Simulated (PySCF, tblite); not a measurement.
# C5H11FSeSi2: geometry, infrared bands and NMR shifts

Wanted: the infrared bands and NMR shifts of C5H11FSeSi2 (`C=CC/C(=C\F)[SiH2][Se][SiH3]`), by calculation.

The runs use tblite 0.8.0 and PySCF 2.14.0, with density-fitted response routines of our own; the level of theory stands in each step. All values are computed, except where a source is named. Atoms count from 0, in the outputs and in this text.

## (1) The starting structure

20 atoms, charge 0, multiplicity 1; geometry from: force field or distance geometry start.

Bonds of the start (Å): C0–C1 1.33, C1–C2 1.52, C2–C3 1.52, C3–C4 1.33, C4–F5 1.37, C3–Si6 1.85, Si6–Se7 2.28, Se7–Si8 2.29, C0–H9 1.10, C0–H10 1.08, C1–H11 1.09, C2–H12 1.11, C2–H13 1.11, C4–H14 1.09, Si6–H15 1.49, Si6–H16 1.47, Si8–H17 1.47, Si8–H18 1.47, Si8–H19 1.48.

## (2) Geometry optimisation with GFN2-xTB

The job: settings as JSON, then the geometry in Å.

```
{"job": {"kind": "relax", "xc": "GFN2-xTB", "basis": "xTB"}, "charge": 0, "multiplicity": 1}
C     -2.798200     0.801700     1.209100
C     -2.402800    -0.338800     0.651600
C     -0.933900    -0.722800     0.614300
C     -0.188500     0.167400    -0.364300
C     -0.352900     0.036800    -1.674000
F     -1.214500    -0.881300    -2.202500
Si     1.006000     1.423800     0.295700
Se     3.120900     0.936100    -0.415800
Si     3.110900    -1.028000     0.756100
H     -3.868200     1.046000     1.241700
H     -2.097100     1.504000     1.632000
H     -3.138500    -1.031600     0.254400
H     -0.516400    -0.643300     1.642500
H     -0.841200    -1.781300     0.293300
H      0.198100     0.681900    -2.365200
H      0.977200     1.424200     1.782200
H      0.617900     2.755500    -0.184400
H      4.414300    -1.685400     0.623700
H      2.060500    -1.909700     0.229900
H      2.841200    -0.744300     2.179600
```

Run with:

```bash
> OMP_NUM_THREADS=1 python probes_run.py task.json out
```

One launch serves the whole session: the jobs run in the order shown.

The log of the run:

```text
step      E/eV     max force
  0    -752.89616    0.994
  1    -752.96447    0.605
  2    -753.00246    0.616
  3    -753.01893    0.351
  4    -753.02951    0.216
  5    -753.03616    0.161
  6    -753.04084    0.236
  7    -753.04528    0.179
  8    -753.04837    0.130
  9    -753.05113    0.130
 10    -753.05340    0.140
 11    -753.05540    0.099
 12    -753.05723    0.099
 13    -753.05936    0.130
 14    -753.06203    0.182
 15    -753.06505    0.165
 16    -753.06787    0.114
 17    -753.07006    0.097
 18    -753.07162    0.084
 19    -753.07286    0.082
 20    -753.07398    0.082
 21    -753.07503    0.088
 22    -753.07603    0.092
 23    -753.07708    0.096
 24    -753.07831    0.100
 25    -753.07971    0.092
 26    -753.08110    0.112
 27    -753.08237    0.130
 28    -753.08355    0.099
 29    -753.08476    0.093
 30    -753.08597    0.093
 31    -753.08706    0.090
 32    -753.08797    0.080
 33    -753.08873    0.056
 34    -753.08941    0.052
 35    -753.09006    0.078
 36    -753.09065    0.081
 37    -753.09123    0.057
 38    -753.09183    0.056
 39    -753.09243    0.050
 40    -753.09294    0.057
 41    -753.09338    0.056
 42    -753.09382    0.050
 43    -753.09428    0.050
 44    -753.09474    0.056
 45    -753.09515    0.065
 46    -753.09556    0.060
 47    -753.09602    0.067
 48    -753.09653    0.065
 49    -753.09698    0.052
 50    -753.09732    0.049
 51    -753.09767    0.057
 52    -753.09813    0.051
 53    -753.09870    0.058
 54    -753.09924    0.050
 55    -753.09965    0.047
 56    -753.10005    0.048
 57    -753.10060    0.067
 58    -753.10138    0.071
 59    -753.10233    0.066
 60    -753.10339    0.084
 61    -753.10465    0.099
 62    -753.10573    0.143
 63    -753.10774    0.167
 64    -753.10960    0.124
 65    -753.11215    0.125
 66    -753.11299    0.114
 67    -753.11496    0.093
 68    -753.11823    0.207
 69    -753.12020    0.126
 70    -753.12187    0.102
 71    -753.12401    0.153
 72    -753.12503    0.085
 73    -753.12709    0.098
 74    -753.13161    0.102
 75    -753.13451    0.124
 76    -753.13569    0.167
 77    -753.13745    0.125
 78    -753.13920    0.160
 79    -753.14105    0.159
 80    -753.14236    0.088
 81    -753.14398    0.095
 82    -753.14490    0.092
 83    -753.14581    0.122
 84    -753.14665    0.059
 85    -753.14727    0.052
 86    -753.14788    0.062
 87    -753.14839    0.072
 88    -753.14902    0.095
 89    -753.14971    0.082
 90    -753.15032    0.054
 91    -753.15072    0.057
 92    -753.15108    0.048
 93    -753.15158    0.085
 94    -753.15244    0.095
 95    -753.15340    0.085
 96    -753.15410    0.068
 97    -753.15458    0.052
 98    -753.15503    0.053
 99    -753.15550    0.053
100    -753.15600    0.059
101    -753.15650    0.071
102    -753.15707    0.070
103    -753.15766    0.072
104    -753.15820    0.058
105    -753.15853    0.063
106    -753.15879    0.048
107    -753.15905    0.040
108    -753.15930    0.034
109    -753.15948    0.048
110    -753.15962    0.043
111    -753.15974    0.029
112    -753.15985    0.021
113    -753.15994    0.022
114    -753.16002    0.027
115    -753.16013    0.026
116    -753.16028    0.029
117    -753.16047    0.031
118    -753.16069    0.042
119    -753.16090    0.043
120    -753.16108    0.037
121    -753.16124    0.026
122    -753.16140    0.032
123    -753.16160    0.039
124    -753.16186    0.037
125    -753.16223    0.038
126    -753.16256    0.030
127    -753.16289    0.050
128    -753.16312    0.039
129    -753.16350    0.037
130    -753.16413    0.061
131    -753.16464    0.064
132    -753.16561    0.084
133    -753.16647    0.122
134    -753.16670    0.145
135    -753.16805    0.042
136    -753.16855    0.038
137    -753.16939    0.063
138    -753.16979    0.051
139    -753.17048    0.051
140    -753.17097    0.059
141    -753.17138    0.061
142    -753.17181    0.049
143    -753.17249    0.055
144    -753.17307    0.061
145    -753.17396    0.066
146    -753.17472    0.061
147    -753.17545    0.066
148    -753.17628    0.065
149    -753.17719    0.074
150    -753.17795    0.075
151    -753.17868    0.051
152    -753.17857    0.088
153    -753.17917    0.044
154    -753.17926    0.045
155    -753.17943    0.022
156    -753.17966    0.022
157    -753.17983    0.034
158    -753.18001    0.027
159    -753.18013    0.027
160    -753.18022    0.022
161    -753.18034    0.025
162    -753.18045    0.035
163    -753.18056    0.026
164    -753.18065    0.026
165    -753.18074    0.025
166    -753.18085    0.034
167    -753.18103    0.044
168    -753.18126    0.049
169    -753.18146    0.044
170    -753.18164    0.038
171    -753.18178    0.031
172    -753.18191    0.020
173    -753.18199    0.019
174    -753.18217    0.027
175    -753.18237    0.032
176    -753.18269    0.041
177    -753.18306    0.049
178    -753.18336    0.033
179    -753.18354    0.058
180    -753.18382    0.040
181    -753.18410    0.034
182    -753.18447    0.035
183    -753.18472    0.037
184    -753.18497    0.028
185    -753.18514    0.031
186    -753.18534    0.035
187    -753.18560    0.034
188    -753.18588    0.037
189    -753.18607    0.024
190    -753.18620    0.033
191    -753.18633    0.030
192    -753.18659    0.031
193    -753.18684    0.043
194    -753.18721    0.054
195    -753.18766    0.065
196    -753.18830    0.068
197    -753.18907    0.060
198    -753.18981    0.058
199    -753.19022    0.126
200    -753.19091    0.054
201    -753.19140    0.049
202    -753.19212    0.057
203    -753.19255    0.067
204    -753.19310    0.052
205    -753.19366    0.045
206    -753.19382    0.034
207    -753.19401    0.027
208    -753.19411    0.023
209    -753.19420    0.020
210    -753.19427    0.023
211    -753.19432    0.019
212    -753.19439    0.019
213    -753.19445    0.018
214    -753.19451    0.021
215    -753.19458    0.022
216    -753.19464    0.019
217    -753.19472    0.021
218    -753.19480    0.023
219    -753.19490    0.026
220    -753.19502    0.029
221    -753.19515    0.026
222    -753.19529    0.027
223    -753.19545    0.027
224    -753.19560    0.026
225    -753.19576    0.030
226    -753.19595    0.042
227    -753.19621    0.054
228    -753.19652    0.060
229    -753.19691    0.054
230    -753.19739    0.051
231    -753.19795    0.055
232    -753.19852    0.053
233    -753.19897    0.051
234    -753.19915    0.062
235    -753.19954    0.044
236    -753.19981    0.036
237    -753.20022    0.052
238    -753.20055    0.060
239    -753.20087    0.051
240    -753.20110    0.040
241    -753.20126    0.026
242    -753.20136    0.027
243    -753.20152    0.028
244    -753.20164    0.023
245    -753.20176    0.028
246    -753.20183    0.025
247    -753.20188    0.016
248    -753.20193    0.014
249    -753.20197    0.014
250    -753.20202    0.021
251    -753.20206    0.018
252    -753.20209    0.013
253    -753.20211    0.009
```

The steps of the relaxation: (not every step is listed)

```
step  energy from step 0 (eV)  largest force (eV/Å)
   0                   0.0000                0.9941
   1                  -0.0683                0.6050
   2                  -0.1063                0.6160
   3                  -0.1228                0.3513
   4                  -0.1333                0.2163
   5                  -0.1400                0.1612
   6                  -0.1447                0.2356
   7                  -0.1491                0.1794
   8                  -0.1522                0.1303
  32                  -0.1918                0.0798
  56                  -0.2039                0.0479
  80                  -0.2462                0.0877
 104                  -0.2620                0.0577
 128                  -0.2670                0.0394
 152                  -0.2824                0.0883
 176                  -0.2865                0.0413
 200                  -0.2948                0.0535
 224                  -0.2994                0.0263
 248                  -0.3058                0.0137
 249                  -0.3058                0.0139
 250                  -0.3059                0.0205
 251                  -0.3059                0.0179
 252                  -0.3059                0.0128
 253                  -0.3059                0.0092
```

Close pairs (by a distance rule), those that changed most:

| bond | before (Å) | after (Å) | change (Å) |
| --- | --- | --- | --- |
| C3–Si6 | 1.855 | 1.883 | +0.028 |
| Si6–H15 | 1.487 | 1.464 | -0.023 |
| C1–C2 | 1.519 | 1.497 | -0.022 |
| C0–H9 | 1.098 | 1.076 | -0.022 |
| C2–H12 | 1.113 | 1.092 | -0.020 |
| C4–F5 | 1.365 | 1.346 | -0.020 |
| Si8–H19 | 1.476 | 1.459 | -0.017 |
| C2–H13 | 1.110 | 1.093 | -0.017 |

The next job starts from the end point, and lists it.

## (3) Infrared spectrum with GFN2-xTB

The job: settings as JSON, then the geometry in Å.

```
{"job": {"kind": "ir", "xc": "GFN2-xTB", "basis": "xTB"}, "charge": 0, "multiplicity": 1}
C     -2.946671     1.042063     1.597011
C     -2.528351     0.551728     0.445779
C     -1.639318    -0.644862     0.308965
C     -0.335969    -0.248558    -0.329596
C      0.072812    -0.760337    -1.480224
F     -0.623385    -1.690395    -2.159639
Si     0.664231     1.081910     0.550780
Se     2.799394     1.161273    -0.270884
Si     3.699337    -0.785263     0.527328
H     -3.587123     1.905611     1.650994
H     -2.676718     0.590291     2.537540
H     -2.813265     1.019010    -0.487378
H     -1.441770    -1.067895     1.296672
H     -2.134954    -1.403080    -0.303338
H      0.991263    -0.505318    -1.990765
H      0.741873     0.764682     1.978119
H      0.141691     2.422541     0.314318
H      5.050810    -0.799193    -0.010011
H      2.888028    -1.896609     0.038841
H      3.672937    -0.726919     1.985409
```

The log of the run:

```text
mode    cm-1     km/mol
  1      19.6      0.86
  2      27.1      2.33
  3      39.2      0.38
  4      52.8      0.12
  5      58.7      0.10
  6      80.4      2.88
  7      99.4      1.20
  8     149.2      0.24
  9     200.3      2.37
 10     213.9      0.62
 11     279.9      5.37
 12     353.6     45.53
 13     364.0     30.58
 14     419.2      4.01
 15     434.2     25.58
 16     448.7     22.72
 17     501.0     55.87
 18     515.3     33.73
 19     531.5     14.90
 20     593.6      5.87
 21     644.5      4.36
 22     679.7    433.69
 23     738.6     83.90
 24     743.9    619.47
 25     747.8    191.95
 26     764.6     92.43
 27     771.8    275.41
 28     806.0      7.72
 29     895.7      9.65
 30     910.7      4.22
 31     978.1      5.16
 32    1020.0     16.28
 33    1050.3     40.04
 34    1095.4    147.91
 35    1149.2     26.68
 36    1204.5      4.33
 37    1269.2      1.12
 38    1279.9      4.36
 39    1301.9      6.51
 40    1414.1      1.55
 41    1461.0      4.63
 42    1677.5    128.32
 43    1717.2     24.84
 44    2241.5    167.63
 45    2284.0    212.11
 46    2290.4    187.48
 47    2299.1    250.14
 48    2339.6    187.22
 49    2962.1     21.20
 50    2969.6     19.40
 51    3060.4     27.77
 52    3063.5     24.71
 53    3099.9     19.53
 54    3128.3     43.21
```

Which atoms move in the most intense modes:

```csv
cm⁻¹,km/mol,atoms
680,433.7,"H16 43 %, H15 42 %"
744,619.5,"H17 38 %, H18 27 %, H19 27 %"
748,191.9,"H17 39 %, H19 16 %, H15 12 %, H16 12 %"
772,275.4,"H19 40 %, H18 39 %"
2284,212.1,H18 92 %
2290,187.5,H19 87 %
2299,250.1,H16 87 %
2340,187.2,H17 95 %
```

## (4) Shielding tensors: PBE0/pcSseg-1

The job, as its differences from that of step 3:

```diff
@@ -1,2 +1,2 @@
-{"job": {"kind": "ir", "xc": "GFN2-xTB", "basis": "xTB"}, "charge": 0, "multiplicity": 1}
+{"job": {"kind": "nmr", "xc": "PBE0", "basis": "pcSseg-1"}, "charge": 0, "multiplicity": 1}
 C     -2.946671     1.042063     1.597011
```

With the program's defaults for keys left out, this is: GIAO PBE0/pcSseg-1 NMR shielding, non-relativistic, gas phase.

The log of the run:

```text
coarse grid: 78552 points
cycle   1  E = -3276.2904238493  dE = -1.262e-01  |g| = 8.188e-01  |ddm| = 4.191e+00
cycle   2  E = -3276.2734988391  dE =  1.693e-02  |g| = 7.076e-01  |ddm| = 9.197e-01
cycle   3  E = -3276.3488754974  dE = -7.538e-02  |g| = 2.198e-01  |ddm| = 6.252e-01
cycle   4  E = -3276.3578151973  dE = -8.940e-03  |g| = 5.463e-02  |ddm| = 1.910e-01
cycle   5  E = -3276.3584241856  dE = -6.090e-04  |g| = 2.350e-02  |ddm| = 6.741e-02
cycle   6  E = -3276.3585382051  dE = -1.140e-04  |g| = 4.354e-03  |ddm| = 2.321e-02
cycle   7  E = -3276.3585425558  dE = -4.351e-06  |g| = 1.054e-03  |ddm| = 5.004e-03
final grid: 163664 points
cycle   8  E = -3276.3585555256  dE =  3.206e-08  |g| = 1.256e-03  |ddm| = 3.184e-03
cycle   9  E = -3276.3585551808  dE =  3.448e-07  |g| = 1.751e-03  |ddm| = 2.678e-03
cycle  10  E = -3276.3585558675  dE = -6.867e-07  |g| = 2.835e-04  |ddm| = 1.617e-03
cycle  11  E = -3276.3585558861  dE = -1.863e-08  |g| = 3.517e-05  |ddm| = 2.587e-04
cycle  12  E = -3276.3585558864  dE = -3.165e-10  |g| = 8.825e-06  |ddm| = 4.127e-05
converged SCF energy = -3276.3585558864

GIAO shielding tensors (ppm)
atom      isotropic    diamagn.    paramagn.     s11        s22        s33       span
  0 C       63.061     252.853    -189.792    -49.347     80.820    157.710    207.057
  1 C       40.857     257.827    -216.970    -81.478     48.452    155.598    237.076
  2 C      150.433     244.949     -94.515    129.938    147.710    173.652     43.714
  3 C       73.865     267.714    -193.849    -24.456     80.608    165.442    189.897
  4 C       20.679     251.257    -230.578    -75.550     63.392     74.195    149.745
  5 F      268.562     474.129    -205.567    122.696    252.050    430.940    308.244
  6 Si     383.045     882.117    -499.072    329.900    400.039    419.196     89.296
  7 Se    2431.391    3005.348    -573.957   2309.163   2428.541   2556.469    247.305
  8 Si     410.240     880.022    -469.783    376.290    399.036    455.393     79.103
  9 H       26.328      27.758      -1.430     23.072     25.539     30.372      7.300
 10 H       26.185      30.953      -4.768     22.134     26.025     30.396      8.263
 11 H       25.821      31.421      -5.600     22.602     25.810     29.050      6.448
 12 H       29.268      32.342      -3.073     25.966     28.268     33.572      7.606
 13 H       27.721      31.022      -3.302     22.920     28.192     32.050      9.130
 14 H       24.576      32.740      -8.164     19.267     24.100     30.360     11.092
 15 H       26.689      31.558      -4.869     21.562     26.433     32.072     10.510
 16 H       26.479      30.290      -3.810     21.015     26.310     32.114     11.099
 17 H       27.110      28.449      -1.339     22.691     24.522     34.117     11.426
 18 H       27.029      30.123      -3.095     21.947     26.483     32.656     10.708
 19 H       27.005      28.982      -1.978     22.709     24.535     33.770     11.061
```

Run time: 2.3 min. Hardware: 1 thread of AMD EPYC, shared host; peak memory 1.1 GiB.

Shifts follow as δ = σ(reference) − σ, with reference shieldings (ppm) from runs at the same level and on the same kind of geometry: ¹H TMS 31.72, ¹³C TMS 186.9, ²⁹Si TMS 349.2, ¹⁹F CFCl3 170.9, ⁷⁷Se Me2Se 1758. The references are single molecules in the gas phase, so shifts against H2O, NH3, PH3, H3PO4 or CFCl3 are not on the usual liquid scales and can be off by tens of ppm. Atoms listed in one row are averaged.

| atoms | environment | σ (ppm) | δ (ppm) |
| --- | --- | --- | --- |
| C4 | alkene CH | 20.7 | 166.2 |
| C1 | alkene CH | 40.9 | 146.1 |
| C0 | terminal =CH2 carbon | 63.1 | 123.9 |
| C3 | fully substituted alkene carbon | 73.9 | 113.1 |
| C2 | allylic sp3 CH2 | 150.4 | 36.5 |
| H14 | hydrogen on an alkene CH | 24.58 | 7.14 |
| H11 | hydrogen on an alkene CH | 25.82 | 5.90 |
| H10 | hydrogen on a terminal =CH2 carbon | 26.18 | 5.53 |
| H9 | hydrogen on a terminal =CH2 carbon | 26.33 | 5.39 |
| H15, H16 | hydrogen on a silicon bonded to C, Se | 26.58 | 5.13 |
| H17, H18, H19 | hydrogen on a silicon bonded to Se | 27.05 | 4.67 |
| H12, H13 | hydrogen on an allylic sp3 CH2 | 28.49 | 3.22 |
| F5 | vinylic fluorine | 268.6 | -97.6 |
| Si6 | silicon bonded to C, Se, 2 H | 383.0 | -33.9 |
| Si8 | silicon bonded to Se, 3 H | 410.2 | -61.1 |
| Se7 | selenium bonded to 2 Si | 2431 | -673 |

Charges from the same density, by scheme (e):

```
atoms  Mulliken    IAO  Hirshfeld  ESP fit
   C0     -0.14  -0.32      -0.10    -0.54
   C1     -0.26  -0.13      -0.03    -0.01
   C2     -0.08  -0.26      -0.07    -0.19
   C3     -0.64  -0.33      -0.12    -0.15
   C4      0.35   0.15       0.04     0.12
   F5     -0.28  -0.27      -0.08    -0.17
  Si6      0.73   0.64       0.29     0.17
  Se7     -0.64  -0.35      -0.13    -0.29
  Si8      0.50   0.49       0.28     0.29
```

Mayer bond orders: C0–C1 1.97, C1–C2 1.02, C2–C3 1.01, C3–C4 1.86, C4–F5 0.96, C3–Si6 0.83, Si6–Se7 0.93, Se7–Si8 0.92.

## (5) Summary of results

```
                                                              quantity                                         value
                             strongest single infrared mode (GFN2-xTB)                          744 cm⁻¹, 619 km/mol
                                          zero-point energy (GFN2-xTB)                                 85.0 kcal/mol
                                ¹³C shifts against TMS (PBE0/pcSseg-1)          166.2, 146.1, 123.9, 113.1, 36.5 ppm
¹H shifts against TMS (PBE0/pcSseg-1, means over atoms taken as alike)  7.14, 5.90, 5.53, 5.39, 5.13, 4.67, 3.22 ppm
                              ¹⁹F shifts against CFCl3 (PBE0/pcSseg-1)                                     -97.6 ppm
                               ²⁹Si shifts against TMS (PBE0/pcSseg-1)                              -33.9, -61.1 ppm
                             ⁷⁷Se shifts against Me2Se (PBE0/pcSseg-1)                                      -673 ppm
```

Relaxing lowered the energy by 0.306 eV in 253 steps; the close pair that moved most is C3–Si6, from 1.855 to 1.883 Å. No mode is imaginary among the 54: a minimum at this level. Unscaled tight-binding wavenumbers are off by several per cent, some by more. Its intensities can rank the bands wrongly. At PBE0/pcSseg-1: Shielding is most anisotropic at F5 (span 308 ppm, paramagnetic term -206 ppm). Spin-orbit coupling is left out, which matters for shieldings and couplings at and beside the heavy atoms.
